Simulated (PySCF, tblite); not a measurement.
**C₅H₁₃BrOSi: geometry, infrared bands and NMR shifts**

Aim: predict the infrared bands and NMR shifts of C₅H₁₃BrOSi (`CO[C@@H]([SiH2]Br)C(C)C`).

Computed with tblite 0.8.0 and PySCF 2.14.0, with density-fitted response routines of our own, on a single molecule in the gas phase. Atoms are numbered from 0 throughout.

**1. Starting geometry**

21 atoms, charge 0, multiplicity 1; geometry from: force field or distance geometry start.

Bonds of the start (Å): C0–O1 1.40, O1–C2 1.38, C2–Si3 1.84, Si3–Br4 2.26, C2–C5 1.52, C5–C6 1.50, C5–C7 1.49, C0–H8 1.13, C0–H9 1.10, C0–H10 1.10, C2–H11 1.13, Si3–H12 1.49, Si3–H13 1.46, C5–H14 1.14, C6–H15 1.10, C6–H16 1.11, C6–H17 1.12, C7–H18 1.13, C7–H19 1.12, C7–H20 1.10.

**2. Optimising the geometry with GFN2-xTB**

What the job is given:

```
{"job": {"kind": "relax", "xc": "GFN2-xTB", "basis": "xTB"}, "charge": 0, "multiplicity": 1}
C      1.905500     1.878500     0.195600
O      0.993300     1.075700     0.889200
C      0.562100     0.078000     0.041200
Si     1.110400    -1.595100     0.558700
Br     1.161300    -3.060700    -1.164400
C     -0.917900     0.191300    -0.279700
C     -1.413700    -0.872800    -1.215800
C     -1.812500     0.350900     0.903000
H      1.296400     2.291200    -0.661100
H      2.282900     2.704400     0.824000
H      2.719200     1.262300    -0.216400
H      1.069700     0.266800    -0.945300
H      2.522700    -1.456800     1.014000
H      0.378300    -2.162400     1.684300
H     -1.006800     1.164100    -0.858400
H     -2.337300    -0.488400    -1.682100
H     -1.558100    -1.837600    -0.683500
H     -0.630300    -1.007200    -2.006500
H     -2.332400     1.353300     0.844100
H     -2.662700    -0.373000     0.865700
H     -1.339100     0.254300     1.893200
```

The run is started by

```
OMP_NUM_THREADS=1 python probes_run.py task.json out
```

One launch serves the whole session: the jobs run in the order shown.

Log:

```text
step      E/eV     max force
  0    -740.96578    2.497
  1    -741.26346    0.853
  2    -741.33742    0.542
  3    -741.40105    0.547
  4    -741.45974    0.573
  5    -741.50692    0.481
  6    -741.53921    0.397
  7    -741.56530    0.348
  8    -741.58703    0.324
  9    -741.60193    0.288
 10    -741.61096    0.206
 11    -741.61817    0.198
 12    -741.62660    0.255
 13    -741.63640    0.259
 14    -741.64612    0.227
 15    -741.65492    0.233
 16    -741.66351    0.224
 17    -741.67145    0.236
 18    -741.67734    0.152
 19    -741.68173    0.154
 20    -741.68618    0.175
 21    -741.69147    0.213
 22    -741.69717    0.224
 23    -741.70245    0.166
 24    -741.70715    0.148
 25    -741.71155    0.183
 26    -741.71538    0.146
 27    -741.71825    0.108
 28    -741.72029    0.076
 29    -741.72187    0.095
 30    -741.72321    0.086
 31    -741.72446    0.080
 32    -741.72574    0.078
 33    -741.72709    0.089
 34    -741.72845    0.092
 35    -741.72983    0.099
 36    -741.73144    0.102
 37    -741.73364    0.121
 38    -741.73664    0.187
 39    -741.74027    0.185
 40    -741.74417    0.135
 41    -741.74843    0.144
 42    -741.75394    0.181
 43    -741.76159    0.287
 44    -741.77100    0.285
 45    -741.78123    0.270
 46    -741.78957    0.268
 47    -741.74970    0.873
 48    -741.80133    0.215
 49    -741.80679    0.188
 50    -741.81924    0.257
 51    -741.82314    0.129
 52    -741.82582    0.122
 53    -741.82919    0.092
 54    -741.83089    0.092
 55    -741.83296    0.129
 56    -741.83516    0.120
 57    -741.83772    0.097
 58    -741.83985    0.090
 59    -741.84182    0.115
 60    -741.84371    0.119
 61    -741.84557    0.110
 62    -741.84721    0.095
 63    -741.84868    0.084
 64    -741.85007    0.083
 65    -741.85148    0.101
 66    -741.85289    0.108
 67    -741.85411    0.063
 68    -741.85500    0.067
 69    -741.85566    0.069
 70    -741.85635    0.070
 71    -741.85702    0.058
 72    -741.85758    0.046
 73    -741.85799    0.051
 74    -741.85838    0.053
 75    -741.85882    0.046
 76    -741.85928    0.039
 77    -741.85973    0.039
 78    -741.86014    0.045
 79    -741.86057    0.048
 80    -741.86114    0.053
 81    -741.86185    0.057
 82    -741.86251    0.056
 83    -741.86292    0.040
 84    -741.86315    0.038
 85    -741.86334    0.035
 86    -741.86357    0.035
 87    -741.86379    0.048
 88    -741.86401    0.036
 89    -741.86424    0.035
 90    -741.86455    0.046
 91    -741.86495    0.066
 92    -741.86539    0.061
 93    -741.86569    0.032
 94    -741.86586    0.034
 95    -741.86600    0.034
 96    -741.86619    0.042
 97    -741.86645    0.041
 98    -741.86668    0.031
 99    -741.86689    0.030
100    -741.86708    0.034
101    -741.86728    0.034
102    -741.86750    0.032
103    -741.86775    0.032
104    -741.86798    0.027
105    -741.86819    0.029
106    -741.86837    0.029
107    -741.86858    0.027
108    -741.86881    0.032
109    -741.86903    0.030
110    -741.86921    0.025
111    -741.86937    0.027
112    -741.86957    0.026
113    -741.86983    0.039
114    -741.87003    0.035
115    -741.87029    0.044
116    -741.87048    0.034
117    -741.87087    0.029
118    -741.87108    0.037
119    -741.87154    0.046
120    -741.87188    0.041
121    -741.87226    0.039
122    -741.87255    0.039
123    -741.87277    0.027
124    -741.87290    0.040
125    -741.87302    0.026
126    -741.87312    0.022
127    -741.87318    0.020
128    -741.87323    0.018
129    -741.87325    0.013
130    -741.87328    0.013
131    -741.87331    0.013
132    -741.87334    0.014
133    -741.87338    0.012
134    -741.87342    0.014
135    -741.87348    0.016
136    -741.87354    0.019
137    -741.87360    0.019
138    -741.87363    0.012
139    -741.87365    0.009
```

The steps of the relaxation: (not every step is listed)

| step | energy from step 0 (eV) | largest force (eV/Å) |
| --- | --- | --- |
| 0 | 0.0000 | 2.4973 |
| 1 | -0.2977 | 0.8527 |
| 2 | -0.3716 | 0.5415 |
| 3 | -0.4353 | 0.5470 |
| 4 | -0.4940 | 0.5731 |
| 5 | -0.5411 | 0.4810 |
| 6 | -0.5734 | 0.3968 |
| 7 | -0.5995 | 0.3477 |
| 8 | -0.6213 | 0.3245 |
| 20 | -0.7204 | 0.1748 |
| 32 | -0.7600 | 0.0785 |
| 44 | -0.8052 | 0.2854 |
| 56 | -0.8694 | 0.1202 |
| 68 | -0.8892 | 0.0675 |
| 80 | -0.8954 | 0.0527 |
| 92 | -0.8996 | 0.0612 |
| 104 | -0.9022 | 0.0272 |
| 116 | -0.9047 | 0.0344 |
| 128 | -0.9075 | 0.0176 |
| 134 | -0.9076 | 0.0144 |
| 135 | -0.9077 | 0.0157 |
| 136 | -0.9078 | 0.0187 |
| 137 | -0.9078 | 0.0188 |
| 138 | -0.9079 | 0.0122 |
| 139 | -0.9079 | 0.0088 |

Close pairs (by a distance rule), those that changed most:

| bond | before (Å) | after (Å) | change (Å) |
| --- | --- | --- | --- |
| C2–Si3 | 1.835 | 1.906 | +0.071 |
| O1–C2 | 1.379 | 1.423 | +0.045 |
| C7–H18 | 1.131 | 1.088 | -0.043 |
| Si3–Br4 | 2.263 | 2.224 | -0.039 |
| Si3–H12 | 1.490 | 1.453 | -0.037 |
| C5–H14 | 1.135 | 1.098 | -0.037 |
| C5–C7 | 1.491 | 1.526 | +0.034 |
| C0–H8 | 1.129 | 1.095 | -0.034 |

The final coordinates are the input of the step that follows.

**3. Harmonic vibrations with GFN2-xTB**

What the job is given:

```
{"job": {"kind": "ir", "xc": "GFN2-xTB", "basis": "xTB"}, "charge": 0, "multiplicity": 1}
C      1.672630     2.016344     0.249110
O      1.343432     0.751670     0.762737
C      0.687147    -0.129437    -0.142300
Si     1.002870    -1.796556     0.726183
Br     1.124042    -3.395201    -0.814747
C     -0.769883     0.269168    -0.428596
C     -1.438093    -0.751749    -1.344044
C     -1.564330     0.445647     0.862175
H      0.786930     2.643196     0.102606
H      2.324590     2.486184     0.984043
H      2.205706     1.925022    -0.705012
H      1.229108    -0.113943    -1.105813
H      2.314292    -1.768499     1.351112
H     -0.048941    -2.247075     1.625487
H     -0.749989     1.234008    -0.952621
H     -2.428830    -0.405184    -1.629384
H     -1.550169    -1.711375    -0.841870
H     -0.855748    -0.906509    -2.250202
H     -2.526202     0.908195     0.651791
H     -1.747040    -0.515101     1.338433
H     -1.020441     1.078138     1.560440
```

Log:

```text
mode    cm-1     km/mol
  1      26.2      5.38
  2      69.2      0.25
  3      76.4      5.06
  4      99.5      6.30
  5     167.8      3.41
  6     178.4      3.67
  7     193.7      4.75
  8     208.1      3.41
  9     248.4      0.68
 10     261.0      3.53
 11     325.2      1.97
 12     385.1     13.06
 13     430.3     22.95
 14     457.9     53.55
 15     489.1     34.93
 16     540.1     21.30
 17     603.9      1.33
 18     728.2    432.70
 19     739.1     62.47
 20     773.3    224.70
 21     895.3      4.71
 22     944.6      4.24
 23     957.9     19.15
 24     993.3      2.68
 25    1000.3      8.26
 26    1088.1     31.02
 27    1097.7     68.83
 28    1131.0      3.49
 29    1153.6      5.87
 30    1161.7      3.23
 31    1197.6      2.84
 32    1253.5     12.96
 33    1297.5      6.02
 34    1326.4      3.72
 35    1345.2      7.91
 36    1408.8      3.76
 37    1410.9      4.11
 38    1425.0      6.18
 39    1472.6      4.61
 40    1490.0      1.53
 41    1493.7      5.21
 42    1500.7      0.52
 43    1504.4     10.81
 44    1508.7      9.42
 45    2320.0    264.11
 46    2353.8    171.52
 47    2790.8     84.22
 48    2903.5     42.70
 49    2911.8     44.30
 50    2937.1     54.76
 51    3018.0     35.24
 52    3020.6     24.37
 53    3028.8     11.31
 54    3029.8     87.40
 55    3033.7     29.89
 56    3038.7     28.33
 57    3039.6     20.90
```

Which atoms move in the most intense modes:

| cm⁻¹ | km/mol | atoms |
| --- | --- | --- |
| 728 | 432.7 | H12 42 %, H13 32 %, Si3 14 % |
| 739 | 62.5 | C2 48 %, H13 18 % |
| 773 | 224.7 | H13 48 %, H12 46 % |
| 1098 | 68.8 | O1 36 %, C0 18 %, C2 11 % |
| 2320 | 264.1 | H13 91 % |
| 2354 | 171.5 | H12 92 % |
| 2791 | 84.2 | H11 93 % |
| 3030 | 87.4 | H19 44 %, H17 23 %, H18 11 % |

**4. Shielding tensors: PBE0/pcSseg-1**

The job, as its differences from that of step 3:

```diff
@@ -1,2 +1,2 @@
-{"job": {"kind": "ir", "xc": "GFN2-xTB", "basis": "xTB"}, "charge": 0, "multiplicity": 1}
+{"job": {"kind": "nmr", "xc": "PBE0", "basis": "pcSseg-1"}, "charge": 0, "multiplicity": 1}
 C      1.672630     2.016344     0.249110
```

With the program's defaults for keys left out, this is: GIAO PBE0/pcSseg-1 NMR shielding, non-relativistic, gas phase.

Log:

```text
coarse grid: 76960 points
cycle   1  E = -3136.1128431652  dE = -5.183e-01  |g| = 8.893e-01  |ddm| = 3.995e+00
cycle   2  E = -3136.0646412832  dE =  4.820e-02  |g| = 8.575e-01  |ddm| = 1.261e+00
cycle   3  E = -3136.1844771967  dE = -1.198e-01  |g| = 2.572e-01  |ddm| = 9.587e-01
cycle   4  E = -3136.1950935572  dE = -1.062e-02  |g| = 5.314e-02  |ddm| = 2.129e-01
cycle   5  E = -3136.1956390286  dE = -5.455e-04  |g| = 1.425e-02  |ddm| = 5.537e-02
cycle   6  E = -3136.1956838640  dE = -4.484e-05  |g| = 2.492e-03  |ddm| = 1.347e-02
cycle   7  E = -3136.1956849124  dE = -1.048e-06  |g| = 9.229e-04  |ddm| = 2.963e-03
final grid: 162088 points
cycle   8  E = -3136.1956703012  dE = -7.357e-08  |g| = 1.091e-03  |ddm| = 3.031e-03
cycle   9  E = -3136.1956701270  dE =  1.742e-07  |g| = 1.381e-03  |ddm| = 2.236e-03
cycle  10  E = -3136.1956705899  dE = -4.629e-07  |g| = 9.844e-05  |ddm| = 1.298e-03
cycle  11  E = -3136.1956705920  dE = -2.145e-09  |g| = 1.357e-05  |ddm| = 9.165e-05
cycle  12  E = -3136.1956705920  dE = -1.683e-11  |g| = 7.688e-06  |ddm| = 1.778e-05
converged SCF energy = -3136.1956705920

GIAO shielding tensors (ppm)
atom      isotropic    diamagn.    paramagn.     s11        s22        s33       span
  0 C      126.704     244.982    -118.278     85.555    110.671    183.886     98.331
  1 O      312.420     398.576     -86.156    294.225    308.117    334.919     40.693
  2 C      100.047     251.456    -151.408     74.795     82.817    142.531     67.735
  3 Si     372.450     878.198    -505.747    344.635    370.481    402.235     57.600
  4 Br    2742.796    3125.472    -382.676   2594.520   2743.301   2890.567    296.047
  5 C      156.847     247.350     -90.503    145.318    157.637    167.586     22.268
  6 C      164.517     248.470     -83.953    153.642    158.355    181.553     27.910
  7 C      169.148     248.829     -79.681    155.357    164.254    187.834     32.477
  8 H       27.929      30.797      -2.867     23.090     26.195     34.503     11.413
  9 H       27.827      28.606      -0.780     23.600     24.853     35.027     11.427
 10 H       28.787      29.843      -1.056     24.949     26.238     35.173     10.224
 11 H       28.267      34.065      -5.799     25.613     28.919     30.268      4.655
 12 H       26.742      28.513      -1.771     21.565     26.365     32.296     10.731
 13 H       26.328      29.017      -2.689     21.920     26.127     30.938      9.018
 14 H       29.291      33.888      -4.597     25.299     28.161     34.413      9.114
 15 H       30.451      29.984       0.467     25.803     27.917     37.633     11.830
 16 H       30.781      31.148      -0.367     26.223     30.882     35.238      9.014
 17 H       30.586      31.057      -0.471     26.345     29.066     36.347     10.002
 18 H       30.788      30.554       0.234     26.484     27.683     38.197     11.712
 19 H       31.012      31.853      -0.842     26.550     30.344     36.141      9.592
 20 H       30.165      31.726      -1.561     24.737     29.790     35.969     11.232
```

Wall time 2.8 min (1 thread of Intel Xeon at 2.50GHz, shared host); peak memory 0.98 GiB.

The references, computed at this level on geometries of the same kind, shield at (ppm): 1H TMS 31.72, 13C TMS 186.9, 29Si TMS 349.2, 17O H2O 336.1, 79Br HBr 2622. Their shielding less the atom's gives the shift. The references are single molecules in the gas phase, so shifts against H2O, NH3, PH3, H3PO4 or CFCl3 are not on the usual liquid scales and can be off by tens of ppm. Atoms listed in one row are averaged.

| atoms | environment | σ (ppm) | δ (ppm) | δ scaled to CDCl3 |
| --- | --- | --- | --- | --- |
| C2 | sp3 CH bonded to O and Si | 100.0 | 86.9 | 82.9 |
| C0 | methyl carbon bonded to O | 126.7 | 60.2 | 56.9 |
| C5 | sp3 CH | 156.8 | 30.1 | 27.4 |
| C6 | methyl carbon | 164.5 | 22.4 | 20.0 |
| C7 | methyl carbon | 169.1 | 17.8 | 15.4 |
| H13 | hydrogen on a silicon bonded to C, Br | 26.33 | 5.39 | – |
| H12 | hydrogen on a silicon bonded to C, Br | 26.74 | 4.97 | – |
| H8, H9, H10 | hydrogen on a methyl carbon bonded to O | 28.18 | 3.54 | 3.44 |
| H11 | hydrogen on an sp3 CH bonded to O and Si | 28.27 | 3.45 | 3.36 |
| H14 | hydrogen on an sp3 CH | 29.29 | 2.43 | 2.39 |
| H15, H16, H17 | hydrogen on a methyl carbon | 30.61 | 1.11 | 1.15 |
| H18, H19, H20 | hydrogen on a methyl carbon | 30.65 | 1.06 | 1.11 |
| O1 | ether oxygen | 312.4 | 23.7 | – |
| Si3 | silicon bonded to C, Br, 2 H | 372.5 | -23.3 | – |
| Br4 | bromine bonded to Si | 2743 | -121 | – |

The scaled column applies a straight-line fit of computed shieldings to shifts measured in CDCl3, with any fitted terms for Cl, Br or S neighbours (root-mean-square error 0.16 ppm for H, 1.9 ppm for C).

The run also stored atomic charges by several schemes (e):

| atoms | Mulliken | IAO | Hirshfeld | ESP fit |
| --- | --- | --- | --- | --- |
| C0 | -0.02 | -0.20 | -0.04 | -0.28 |
| O1 | -0.53 | -0.40 | -0.13 | -0.27 |
| C2 | -0.16 | -0.18 | -0.04 | 0.18 |
| Si3 | 0.73 | 0.73 | 0.33 | 0.05 |
| Br4 | -0.39 | -0.29 | -0.12 | -0.16 |
| C5 | -0.36 | -0.10 | -0.03 | 0.32 |
| C6 | -0.22 | -0.42 | -0.12 | -0.52 |
| C7 | -0.21 | -0.42 | -0.12 | -0.42 |

Mayer bond orders: C0–O1 0.92, O1–C2 0.88, C2–Si3 0.86, Si3–Br4 0.90, C2–C5 0.99, C5–C6 1.04, C5–C7 1.01.

**5. Summary of results**

```
                                                              quantity                                         value
                             strongest single infrared mode (GFN2-xTB)                          728 cm⁻¹, 433 km/mol
                                          zero-point energy (GFN2-xTB)                                106.5 kcal/mol
                                13C shifts against TMS (PBE0/pcSseg-1)              86.9, 60.2, 30.1, 22.4, 17.8 ppm
1H shifts against TMS (PBE0/pcSseg-1, means over atoms taken as alike)  5.39, 4.97, 3.54, 3.45, 2.43, 1.11, 1.06 ppm
                                17O shifts against H2O (PBE0/pcSseg-1)                                      23.7 ppm
                               29Si shifts against TMS (PBE0/pcSseg-1)                                     -23.3 ppm
                               79Br shifts against HBr (PBE0/pcSseg-1)                                      -121 ppm
```

What this shows: Over 139 steps the energy fell by 0.908 eV; of the close pairs, C2–Si3 changed most, 1.835 to 1.906 Å. No mode is imaginary among the 57: a minimum at this level. The strongest single mode, at 728 cm⁻¹, moves mainly H12 and H13. GFN2-xTB is a fitted tight-binding method: band positions and strengths are rough. Its intensities can rank the bands wrongly. The most deshielded carbon is C2 (sp3 CH bonded to O and Si), at 86.9 ppm: pulled downfield by the heteroatom. At PBE0/pcSseg-1: The largest span, 296 ppm, is at Br4, where the paramagnetic term is -383 ppm. Spin-orbit coupling is left out, which matters for shieldings and couplings at and beside the heavy atoms.
